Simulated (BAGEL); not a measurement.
# HF/STO-3G (density fitting with qzvpp-jkfit) run of BN2H5S (SMILES NB(N)S)

Aim: the vertical singlet–triplet gap of BN2H5S at HF/STO-3G (density fitting with qzvpp-jkfit), from 2 runs. 

Program for the calculation: BAGEL 1.2.2.

1 further run of the same task is left out (set aside as unsound or not needed).

## 1. The structure to begin with

BN2H5S has 9 atoms, charge 0, and is taken as a singlet. SMILES: `NB(N)S`. Geometry: relaxed at PBE0-D4/def2-TZVP.

Bond lengths: N1–B2 1.411 Å, B2–N3 1.411 Å, B2–S4 1.844 Å, N1–H5 1.004 Å, N1–H6 1.002 Å, N3–H7 1.003 Å, N3–H8 1.004 Å, S4–H9 1.340 Å. Angles: N1–B2–N3 122.3°, N1–B2–S4 121.3°, N3–B2–S4 116.4°, B2–N1–H5 122.9°, B2–N1–H6 123.2°, B2–N3–H7 122.8°, B2–N3–H8 123.3°, B2–S4–H9 97.0°, H5–N1–H6 113.7°, H7–N3–H8 113.9°.

## 2. A single-point energy at HF/STO-3G (density fitting with qzvpp-jkfit)

File hf.json:

```json
{ "bagel": [

{
  "title": "molecule",
  "basis": "sto-3g",
  "df_basis": "qzvpp-jkfit",
  "angstrom": true,
  "geometry": [
    { "atom": "N", "xyz": [       0.043100,       1.056300,      -0.636400 ] },
    { "atom": "B", "xyz": [      -0.027600,      -0.118300,       0.142200 ] },
    { "atom": "N", "xyz": [       0.800700,      -1.234400,      -0.099000 ] },
    { "atom": "S", "xyz": [      -1.208800,      -0.262900,       1.551400 ] },
    { "atom": "H", "xyz": [       0.653400,       1.149100,      -1.428800 ] },
    { "atom": "H", "xyz": [      -0.454000,       1.896300,      -0.409300 ] },
    { "atom": "H", "xyz": [       0.697300,      -2.103500,       0.390600 ] },
    { "atom": "H", "xyz": [       1.543400,      -1.234200,      -0.774400 ] },
    { "atom": "H", "xyz": [      -1.958900,       0.805200,       1.246300 ] }
  ]
},

{
  "title": "hf"
},

{
  "title": "print",
  "file": "orbitals.molden",
  "orbitals": true
}

]}
```

Run with:

```sh
$ BAGEL_NUM_THREADS=1 BAGEL hf.json > hf.out
```

What it wrote:

```text
* using 1 threads per process

  ===============================================================
  ===============================================================

  *** Geometry ***

  { "atom" : "N", "xyz" : [      0.081447,      1.996118,     -1.202622 ] },
  { "atom" : "B", "xyz" : [     -0.052156,     -0.223555,      0.268719 ] },
  { "atom" : "N", "xyz" : [      1.513104,     -2.332678,     -0.187083 ] },
  { "atom" : "S", "xyz" : [     -2.284301,     -0.496809,      2.931721 ] },
  { "atom" : "H", "xyz" : [      1.234747,      2.171484,     -2.700041 ] },
  { "atom" : "H", "xyz" : [     -0.857936,      3.583488,     -0.773465 ] },
  { "atom" : "H", "xyz" : [      1.317706,     -3.975039,      0.738127 ] },
  { "atom" : "H", "xyz" : [      2.916603,     -2.332300,     -1.463404 ] },
  { "atom" : "H", "xyz" : [     -3.701785,      1.521607,      2.355166 ] },

  Number of auxiliary basis functions:      447

  Since a DF basis is specified, we compute 2- and 3-index integrals:
    o Being stored without compression. Storage requirement is 0.003 GB

  Number of basis functions:       29
  Number of electrons      :       40

    * METHOD: MOLECULE                             0.15

  *** RHF ***

  === Nuclear Repulsion ===
   148.3546575523

      * DIIS with orbital gradients will be used.

  === RHF iteration (sto-3g) ===
      0       -527.98709181          0.01282380           0.02
      1       -528.03871934          0.00284033           0.02
      2       -528.04111398          0.00067689           0.02
      3       -528.04130093          0.00011982           0.02
      4       -528.04130841          0.00003034           0.02
      5       -528.04130895          0.00000647           0.02
      6       -528.04130897          0.00000112           0.02
      7       -528.04130897          0.00000024           0.02
      8       -528.04130897          0.00000005           0.02
      9       -528.04130897          0.00000001           0.02
     10       -528.04130897          0.00000000           0.02
    * SCF iteration converged.

    * Permanent dipole moment:
           (   -0.387883,    -0.272629,     0.617776) a.u.

    * METHOD: HF                                   0.28

    * METHOD: PRINT                                0.00

  ===============================================================
```

It took 0.6 s on 1 thread of Arm Neoverse V1, shared host; peak memory 0.083 GiB.

## 3. The triplet, same level

File input.json:

```json
{ "bagel": [

{
  "title": "molecule",
  "basis": "sto-3g",
  "df_basis": "qzvpp-jkfit",
  "angstrom": true,
  "geometry": [
    { "atom": "N", "xyz": [       0.043100,       1.056300,      -0.636400 ] },
    { "atom": "B", "xyz": [      -0.027600,      -0.118300,       0.142200 ] },
    { "atom": "N", "xyz": [       0.800700,      -1.234400,      -0.099000 ] },
    { "atom": "S", "xyz": [      -1.208800,      -0.262900,       1.551400 ] },
    { "atom": "H", "xyz": [       0.653400,       1.149100,      -1.428800 ] },
    { "atom": "H", "xyz": [      -0.454000,       1.896300,      -0.409300 ] },
    { "atom": "H", "xyz": [       0.697300,      -2.103500,       0.390600 ] },
    { "atom": "H", "xyz": [       1.543400,      -1.234200,      -0.774400 ] },
    { "atom": "H", "xyz": [      -1.958900,       0.805200,       1.246300 ] }
  ]
},

{
  "title": "uhf",
  "nopen": 2
},

{
  "title": "print",
  "file": "orbitals.molden",
  "orbitals": true
}

]}
```

Run with:

```sh
$ BAGEL_NUM_THREADS=1 BAGEL input.json > input.out
```

What it wrote:

```text
* using 1 threads per process

  ===============================================================
  ===============================================================

  *** Geometry ***

  { "atom" : "N", "xyz" : [      0.081447,      1.996118,     -1.202622 ] },
  { "atom" : "B", "xyz" : [     -0.052156,     -0.223555,      0.268719 ] },
  { "atom" : "N", "xyz" : [      1.513104,     -2.332678,     -0.187083 ] },
  { "atom" : "S", "xyz" : [     -2.284301,     -0.496809,      2.931721 ] },
  { "atom" : "H", "xyz" : [      1.234747,      2.171484,     -2.700041 ] },
  { "atom" : "H", "xyz" : [     -0.857936,      3.583488,     -0.773465 ] },
  { "atom" : "H", "xyz" : [      1.317706,     -3.975039,      0.738127 ] },
  { "atom" : "H", "xyz" : [      2.916603,     -2.332300,     -1.463404 ] },
  { "atom" : "H", "xyz" : [     -3.701785,      1.521607,      2.355166 ] },

  Number of auxiliary basis functions:      447

  Since a DF basis is specified, we compute 2- and 3-index integrals:
    o Being stored without compression. Storage requirement is 0.003 GB

  Number of basis functions:       29
  Number of electrons      :       40

    * METHOD: MOLECULE                             0.15

  *** Open-shell HF ***

  === Nuclear Repulsion ===
   148.3546575523

      * DIIS with orbital gradients will be used.

  === UHF iteration (sto-3g) ===
      0       -527.66443849          0.02923053           0.04
      1       -527.73149576          0.00579962           0.04
      2       -527.73858891          0.00300835           0.04
      3       -527.74032912          0.00164345           0.04
      4       -527.74185655          0.00052815           0.04
      5       -527.74207301          0.00019470           0.04
      6       -527.74211327          0.00009491           0.04
      7       -527.74212545          0.00005193           0.04
      8       -527.74213052          0.00002462           0.04
      9       -527.74213152          0.00001541           0.04
     10       -527.74213196          0.00000996           0.04
     11       -527.74213218          0.00000462           0.04
     12       -527.74213222          0.00000230           0.04
     13       -527.74213223          0.00000165           0.04
     14       -527.74213223          0.00000111           0.04
     15       -527.74213223          0.00000065           0.04
     16       -527.74213223          0.00000026           0.04
     17       -527.74213223          0.00000014           0.04
     18       -527.74213223          0.00000011           0.04
     19       -527.74213223          0.00000007           0.04
     20       -527.74213223          0.00000002           0.04
     21       -527.74213223          0.00000001           0.04
     22       -527.74213223          0.00000001           0.04
     23       -527.74213223          0.00000001           0.04
    * SCF iteration converged.

    * S^2 (UHF) is 2.0074

    * Permanent dipole moment:
           (    1.178355,    -0.238920,    -1.152844) a.u.

    * METHOD: UHF                                  0.95

    * METHOD: PRINT                                0.00

  ===============================================================
```

It took 1.3 s on 1 thread of Arm Neoverse V1, shared host; peak memory 0.083 GiB.

## 4. Results

Level: HF/STO-3G (density fitting with qzvpp-jkfit).

| quantity | value |
| --- | --- |
| singlet: total energy | -528.04131 Eh |
| singlet: dipole moment | 1.98 D |
| singlet: HOMO energy | -6.70 eV |
| singlet: LUMO energy | 10.81 eV |
| singlet: HOMO–LUMO gap | 17.51 eV |
| triplet: total energy | -527.74213 Eh |
| triplet: dipole moment | 4.23 D |
| triplet: ⟨S²⟩ | 2.007 |
| vertical energy of the triplet above the singlet | 8.141 eV |

What this shows: At this shape the triplet lies 8.14 eV (188 kcal/mol) above the singlet. In a minimal basis such a difference can be off by several eV, whatever the method.
